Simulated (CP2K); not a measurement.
# GFN1-xTB run of C2H6FNSi (SMILES C/C=N\[SiH2]F)

What is the vertical ionisation energy of C2H6FNSi at GFN1-xTB? 

Program for the calculation: CP2K 2026.2.

3 further runs of the same task are left out: 3 set aside as unsound or not needed.

## 1. The molecule

C2H6FNSi has 11 atoms, charge 0, and is taken as a singlet. As SMILES, `C/C=N\[SiH2]F`. The coordinates come from a GFN2-xTB relaxation. This is one conformer, not always the lowest.

Bond lengths: C1–C2 1.491 Å, C2–N3 1.251 Å, N3–Si4 1.706 Å, Si4–F5 1.625 Å, C1–H6 1.090 Å, C1–H7 1.090 Å, C1–H8 1.086 Å, C2–H9 1.094 Å, Si4–H10 1.450 Å, Si4–H11 1.450 Å. Some angles: C1–C2–N3 127.7°, C2–N3–Si4 138.8°, N3–Si4–F5 117.1°, C1–C2–H9 115.0°, N3–C2–H9 117.4°, C2–C1–H6 109.4°, C2–C1–H7 109.3°, C2–C1–H8 111.1°, N3–Si4–H10 106.4°, N3–Si4–H11 106.5°.

## 2. The energy at GFN1-xTB

molecule.inp

```
&global
   project molecule
   run_type ENERGY
   print_level MEDIUM
&end global

&force_eval
   method Quickstep
   &dft
      &qs
         method XTB
         eps_default 1.0E-10
         &xtb
            gfn_type TBLITE
            &tblite
               method GFN1
            &end tblite
            check_atomic_charges F
         &end xtb
      &end qs
      &poisson
         periodic NONE
         poisson_solver ANALYTIC
      &end poisson
      &scf
         scf_guess ATOMIC
         eps_scf 1.0E-07
         max_scf 150
         added_mos 8
         &diagonalization
            algorithm STANDARD
         &end diagonalization
         &mixing
            method DIRECT_P_MIXING
            alpha 0.4
         &end mixing
         &smear ON
            method FERMI_DIRAC
            electronic_temperature [K] 300
         &end smear
      &end scf
      &print
         &moments
            periodic F
            reference COM
            max_moment 1
         &end moments
         &mo ON
            energies T
            occupation_numbers T
            ndigits 6
            &each
               qs_scf 0
            &end each
            add_last NUMERIC
         &end mo
         &hirshfeld OFF
         &end hirshfeld
      &end print
   &end dft
   &subsys
      &cell
         abc 10.9 11.1 12.3
         periodic NONE
      &end cell
      &coord
         C      4.955545     6.706330     4.897300
         C      4.928635     5.216250     4.931110
         N      5.171045     4.469400     5.904620
         Si     5.612745     4.603240     7.546590
         F      5.829295     6.102780     8.135110
         H      3.981595     7.079290     4.581980
         H      5.687495     7.037340     4.161130
         H      5.207105     7.114870     5.871240
         H      4.666505     4.737610     3.983270
         H      6.918405     3.985130     7.672030
         H      4.503155     4.075850     8.316730
      &end coord
   &end subsys
&end force_eval
```

Started as:

```
$ OMP_NUM_THREADS=1 cp2k.psmp molecule.inp > molecule.out
```

The log of the run (excerpt; [...] marks lines left out):

```text
CP2K| version string:                                       CP2K version 2026.2
[...]
 GLOBAL| Method name                                                        CP2K
[...]
 GLOBAL| Run type                                                         ENERGY
[...]
                             - Atoms:                                         11
[...]
                             - Spherical basis functions:                     37
[...]
 Number of electrons:                                                         30
[...]
  *** SCF run converged in    15 steps ***
[...]
  Fermi energy:                                                -0.31521325500518
[...]
 TB_DIPOLE| Moment [Debye]         -0.45510715       0.01933125      -1.62291457
 TB_DIPOLE| Derivative [a.u.]       0.00000000       0.00000000       0.00000000
[...]
 ENERGY| Total FORCE_EVAL ( QS ) energy [hartree]            -17.745554668967298
[...]
```

Wall time 0.28 s (1 thread of Arm Neoverse V1, shared host).

## 3. The doublet cation at the same level

calc.inp

```
&GLOBAL
 PROJECT calc
 RUN_TYPE ENERGY
 PRINT_LEVEL MEDIUM
&END

&FORCE_EVAL
 METHOD QUICKSTEP
 &DFT
  CHARGE 1
  MULTIPLICITY 2
  SPIN_POLARIZED T
  &QS
   METHOD XTB
   EPS_DEFAULT 1.0E-10
   &XTB
    GFN_TYPE TBLITE
    &TBLITE
     METHOD GFN1
    &END
    CHECK_ATOMIC_CHARGES F
   &END
  &END
  &POISSON
   PERIODIC NONE
   POISSON_SOLVER ANALYTIC
  &END
  &SCF
   SCF_GUESS ATOMIC
   EPS_SCF 1.0E-07
   MAX_SCF 150
   ADDED_MOS 4
   &DIAGONALIZATION
    ALGORITHM STANDARD
   &END
   &MIXING
    METHOD DIRECT_P_MIXING
    ALPHA 0.4
   &END
  &END
  &PRINT
   &MOMENTS
    PERIODIC F
    REFERENCE COM
    MAX_MOMENT 1
   &END
   &MO ON
    ENERGIES T
    OCCUPATION_NUMBERS T
    NDIGITS 6
    &EACH
     QS_SCF 0
    &END
    ADD_LAST NUMERIC
   &END
   &HIRSHFELD OFF
   &END
  &END
 &END
 &SUBSYS
  &CELL
   ABC 10.9 11.1 12.3
   PERIODIC NONE
  &END
  &COORD
   C      4.955545     6.706330     4.897300
   C      4.928635     5.216250     4.931110
   N      5.171045     4.469400     5.904620
   Si     5.612745     4.603240     7.546590
   F      5.829295     6.102780     8.135110
   H      3.981595     7.079290     4.581980
   H      5.687495     7.037340     4.161130
   H      5.207105     7.114870     5.871240
   H      4.666505     4.737610     3.983270
   H      6.918405     3.985130     7.672030
   H      4.503155     4.075850     8.316730
  &END
 &END
&END
```

Started as:

```
$ OMP_NUM_THREADS=1 cp2k.psmp calc.inp > calc.out
```

The log of the run (excerpt; [...] marks lines left out):

```text
CP2K| version string:                                       CP2K version 2026.2
[...]
 GLOBAL| Method name                                                        CP2K
[...]
 GLOBAL| Run type                                                         ENERGY
[...]
                             - Atoms:                                         11
[...]
                             - Spherical basis functions:                     37
[...]
 Number of electrons:                                                         15
[...]
  *** SCF run converged in    20 steps ***
[...]
  Fermi energy:                                                -0.63741233101679
[...]
 TB_DIPOLE| Moment [Debye]         -1.16847753      -0.90462012      -4.08137705
 TB_DIPOLE| Derivative [a.u.]       0.00000000       0.00000000       0.00000000
[...]
 ENERGY| Total FORCE_EVAL ( QS ) energy [hartree]            -17.227181919513484
[...]
```

It took 0.32 s on 1 thread of Arm Neoverse V1, shared host.

## 4. Outcome

Level: GFN1-xTB.

```
                                                   quantity         value
                             singlet C2H6FNSi: total energy  -17.74555 Eh
singlet C2H6FNSi: dipole moment (from atomic charges alone)        1.69 D
                              singlet C2H6FNSi: HOMO energy     -10.91 eV
                              singlet C2H6FNSi: LUMO energy      -7.68 eV
                            singlet C2H6FNSi: HOMO–LUMO gap       3.23 eV
                               doublet cation: total energy  -17.22718 Eh
         doublet cation: HOMO energy (highest over α and β)     -17.43 eV
          doublet cation: LUMO energy (lowest over α and β)     -17.26 eV
         vertical ionisation energy (to the doublet cation)     14.106 eV
```

In words: Removing an electron at fixed nuclei costs 14.11 eV (325 kcal/mol). No empirical shift is applied, and without it xTB methods put this difference several eV too high. The dipole (singlet C2H6FNSi) comes from point charges on the atoms alone, without atomic dipoles, so it is partial.
